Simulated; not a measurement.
# K6SiSe: from a guess to a relaxed structure, part 3 of 3

Aim: relax a trial structure of K6SiSe and see where it ends.

DFT PBE, scalar-relativistic, plane waves, PAW.

## (5) The same system, input altered

The input, input.yaml:

```yaml
crystal:
  lattice:
    - [7.0288377599, 0.0, 0.0]
    - [-3.5144188799, 6.0871520591, 0.0]
    - [0.0, 0.0, 7.623001652]
  atoms:
    - { symbol: K, position: [0.5, 0.0, 0.7510838152] }
    - { symbol: K, position: [0.0, 0.5, 0.7510838152] }
    - { symbol: K, position: [0.5, 0.5, 0.7510838152] }
    - { symbol: K, position: [0.0, 0.5, 0.2489161848] }
    - { symbol: K, position: [0.5, 0.0, 0.2489161848] }
    - { symbol: K, position: [0.5, 0.5, 0.2489161848] }
    - { symbol: Si, position: [0.0, 0.0, 0.0] }
    - { symbol: Se, position: [0.0, 0.0, 0.5] }
basis:
  ecutwfc: "50 eV"
kpoints:
  mp_grid: { grid: [6, 6, 6] }
hamiltonian:
  xc: pbe
scf:
  occupations: { method: gaussian, width: 0.1 }
  max_iter: 75
output:
  forces: true
  eigenvalues: true
  stress: true
```

Started as:

```console
> dft run input.yaml --threads 1 --pin off --max-ram 2560MiB --backend cpu --events-out ev --progress --plain --runs-dir out
```

The log of the run, shortened:

```text
Warning: basis.ecutwfc = 50 eV is below the records' recommended 420 eV, and the density's cutoff is lower with it unless basis.ecutrho_ratio is high enough to keep the records' density cutoff: compare with a run at a higher cutoff
Warning: RAYON_NUM_THREADS=1 ignored (pool sized by the plan → 1); use --threads N
[...]
Pseudopotentials: kind: paw
Pseudopotential: K, paw, valence charge 9, recommended cutoff 420 eV (normal), K.paw
Pseudopotential: Si, paw, valence charge 4, recommended cutoff 420 eV (normal), Si.paw
[...]
  atom   3  K      0.00000000    -0.00000000    -0.37496001
  atom   4  K     -0.00000000     0.00000000     0.37496001
  atom   5  K      0.00000000     0.00000000     0.37496001
  atom   6  K      0.00000000     0.00000000     0.37496001
  atom   7  Si    -0.00000000     0.00000000     0.00000000
  atom   8  Se    -0.00000000     0.00000000     0.00000000
[...]
--- Stress (GPa, compression-positive) ---
       -9.676960      -0.000000      -0.000000
       -0.000000      -9.676960      -0.000000
       -0.000000      -0.000000     -23.520944
  P = ⅓ Tr σ = -14.2916 GPa (-142.916 kbar)
--- Band table (eV; the first three rows and the last of 28) ---
[...]
```

It took 5.9 s on 1 thread of Arm Neoverse N1, shared host; peak memory 0.29 GiB.

## (6) Checking the result

The program finished normally, with warnings (cutoff below recommended). Its log warns: «basis.ecutwfc = 50 eV is below the records' recommended 420 eV ...»

The suspect setting: basis.ecutwfc is 50 eV. With so few plane waves the basis is incomplete by a wide margin. The potentials' recommended cutoff is 420 eV.

To undo it: set basis.ecutwfc to 420.

| run | ending | energy change | pressure (GPa) | gap (eV) | force (eV/Å) | cycles | time |
| --- | --- | --- | --- | --- | --- | --- | --- |
| step 4 | converged | 0 | 0.0 | 0.00 | 0.00 | - | 4 min |
| altered | converged | +270.23 eV/atom | -14.3 | 0.00 | 0.37 | 14 | 5.9 s |

Changing the cutoff moves the energy by +270.23 eV/atom, and the pressure goes from 0.0 to -14.3 GPa and the largest force goes from 0.00 to 0.37 eV/Å. The lower cutoff gives the higher energy: the smaller basis describes the state less well. The log warns that the cutoff is under what these potentials recommend, so the shift is basis error.

## (7) Summary of results

What follows sums up all 3 parts. Changes of volume or cell count from the first structure of part 1.

| quantity | value |
| --- | --- |
| symmetry at the end (tolerance 0.05 Å) | space group P6/mmm (No. 191) |
| conventional cell | a = 7.029 Å, b = 7.029 Å, c = 7.623 Å, α = 90.00°, β = 90.00°, γ = 120.00° |
| volume | 40.77 Å³/atom |
| energy over the elements | +0.15 eV/atom |
| gap on the mesh | none (metal) |

What this shows: The space group P6/mmm (No. 191) is kept, and the volume per atom grows by 30.7 % from the first guess. With a positive formation energy it can't be a ground state. No finished test with a distortion of lower symmetry is shown, so the end may be a saddle point. The final runs have no spin polarisation, so a magnetic state may lie lower.
